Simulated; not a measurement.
# AlN2O2: one candidate of a structure search, part 4 of 4

Aim: relax a trial structure of AlN2O2 and see where it ends.

DFT PBE, scalar-relativistic, plane waves, PAW.

## (7) Changed: mp_grid.grid [10, 10, 5], occupations.method cold, accuracy high, ecutwfc left out

input.yaml reads:

```yaml
crystal:
  lattice:
    - [3.1505669003, 0.0, 0.0]
    - [-1.5752834502, 2.728470972, 0.0]
    - [0.0, 0.0, 6.8495844623]
  atoms:
    - { symbol: Al, position: [0.0, 0.0, 0.0] }
    - { symbol: "N", position: [0.3333333333, 0.6666666667, 0.1728205298] }
    - { symbol: "N", position: [0.6666666667, 0.3333333333, 0.8271794702] }
    - { symbol: O, position: [0.3333333333, 0.6666666667, 0.7595450246] }
    - { symbol: O, position: [0.6666666667, 0.3333333333, 0.2404549754] }
kpoints:
  mp_grid: { grid: [10, 10, 5] }
hamiltonian:
  xc: pbe
scf:
  occupations: { method: cold, width: 0.1 }
output:
  forces: true
  eigenvalues: true
  stress: true
accuracy: high
```

Command:

```bash
$ dft run input.yaml --threads 1 --pin off --max-ram 2560MiB --backend cpu --events-out ev --progress --plain --runs-dir out
```

What it wrote, cut to the lines that bear on the results:

```text
Warning: RAYON_NUM_THREADS=1 ignored (pool sized by the plan → 1); use --threads N
[...]
Pseudopotentials: kind: paw
Pseudopotential: Al, paw, valence charge 3, recommended cutoff 420 eV (normal), Al.paw
Pseudopotential: N, paw, valence charge 5, recommended cutoff 420 eV (normal), N.paw
Pseudopotential: O, paw, valence charge 6, recommended cutoff 420 eV (normal), O.paw
Functional definition: PBE
[...]
Crystal: 5 atoms, lattice volume = 58.881 Å³
[...]
  atom   5  O      0.00000000    -0.00000000    -0.01234950
[...]
--- Stress (GPa, compression-positive) ---
       -0.162868       0.000000       0.000000
        0.000000      -0.162868       0.000000
        0.000000      -0.000000      -0.108299
  P = ⅓ Tr σ = -0.1447 GPa (-1.447 kbar)
--- Band table (eV; the first three rows and the last of 58) ---
  k-point 0: bands = ["-16.5207", "-15.9666", "-8.5178", "-7.1057", "-1.2064", "-0.9058", "-0.9058", "-0.5428", "-0.5428", "0.7376", "3.2010", "4.0005", "4.0005", "4.0693", "4.2209", "4.2209", "9.0706", "12.4234"]
[...]
```

Run time: 2.2 s. Hardware: 1 thread of Intel Xeon 6975P-C (Granite Rapids), shared host; peak memory 0.4 GiB.

```tsv
run	ending	energy change	pressure (GPa)	gap (eV)	force (eV/Å)	cycles	time
step 6	converged	0	0.0	0.00	0.00	-	53 s
variant	converged	+1.1 meV/atom (σ→0)	-0.1	0.00	0.01	9	2.2 s
```

Changing the k-point mesh, smearing and accuracy level moves the energy by +1.1 meV/atom (σ→0 values). More than one kind of setting changed, and this run alone doesn't tell their shares apart.

## (8) Outcome

The summary covers parts 1 to 4. Changes of volume or cell count from the first structure of part 1.

```
                                                              quantity                                                                       value
                                symmetry at the end (tolerance 0.05 Å)                                                 space group P-3m1 (No. 164)
                                                     conventional cell  a = 3.151 Å, b = 3.151 Å, c = 6.850 Å, α = 90.00°, β = 90.00°, γ = 120.00°
                                                                volume                                                               11.78 Å³/atom
energy over the elements (uncorrected; H, N, O, F and Cl as molecules)                                                               +1.40 eV/atom
                                                       gap on the mesh                                                                none (metal)
```

What this shows: The space group P-3m1 (No. 164) is kept, and the volume per atom grows by 22.6 % from the first guess. With a positive formation energy it can't be a ground state. No finished test with a distortion of lower symmetry is shown, so the end may be a saddle point. A spin-polarised run here lost its starting moments, which speaks against magnetism, though one start doesn't rule it out. Layers here are held mostly by dispersion, which this level lacks, so their spacing and the stiffness across them are unreliable there. Other magnetic orders were not searched.
